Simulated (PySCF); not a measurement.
# C2DyO4 (Dy(ox)+): the cost of one run

Method: PBE0, Dy lcecp-1-SVP with ECP55, O def2-SVP, C def2-SVP; scalar-relativistic core potentials, no spin–orbit coupling; program: PySCF 2.14.0.

3 further runs of the same task are left out: 2 for a known fault of the program, 1 that didn't finish.

### 1 The starting structure

7 atoms, charge 1, spin multiplicity 1.

Bond lengths: Dy1–O2 2.448 Å, Dy1–O3 2.448 Å, O2–C4 1.275 Å, O3–C5 1.275 Å, C4–C5 1.560 Å, C4–O6 1.239 Å, C5–O7 1.239 Å. Angles: O2–Dy1–O3 65.8°, Dy1–O2–C4 121.5°, Dy1–O3–C5 121.5°, O2–C4–C5 115.6°, O2–C4–O6 127.0°, C5–C4–O6 117.4°, O3–C5–C4 115.6°, O3–C5–O7 127.0°, C4–C5–O7 117.4°.

Geometry (Å):

```
Dy    0.0000    0.0000    0.0000
O     1.3300    0.0000    2.0546
O    -1.3300    0.0000    2.0546
C     0.7800    0.0000    3.2046
C    -0.7800    0.0000    3.2046
O     1.3500    0.0000    4.3046
O    -1.3500    0.0000    4.3046
```

Formal oxidation states: Dy +3. Ligands: ox is oxalate. Each metal's 9 4f electrons lie in its core potential, so multiplicities, spins and levels count the valence alone.

### 2 SCF at the start, singlet

Input file run.py (the lines that set the calculation):

```python
mol = gto.M(atom='''
Dy     0.00000     0.00000     0.00000
O      1.33000     0.00000     2.05460
O     -1.33000     0.00000     2.05460
C      0.78000     0.00000     3.20460
C     -0.78000     0.00000     3.20460
O      1.35000     0.00000     4.30460
O     -1.35000     0.00000     4.30460''',
    basis={'Dy': 'lcecp-1-SVP', 'O': 'def2-SVP', 'C': 'def2-SVP'},
    ecp={'Dy': 'lcecp-1-SVP'},
    charge=1, spin=0)
mf = dft.RKS(mol, xc='PBE0')
mf.grids.atom_grid = (50, 194)  # f atoms: unpruned, at least (60, 302)
mf = mf.density_fit()  # fitting sets: Dy AutoAux, O def2-universal-JKFIT, C def2-universal-JKFIT
mf.conv_tol = 1e-08; mf.max_cycle = 55
mf.kernel(dm0)  # dm0: free metal ions and neutral atoms
```

Started as:

```
> OMP_NUM_THREADS=2 python run.py
```

Q: Estimate wall time and peak memory on 2 threads of Arm Neoverse V2, shared host.

About 3.8 s, with a peak of 0.6 GiB.
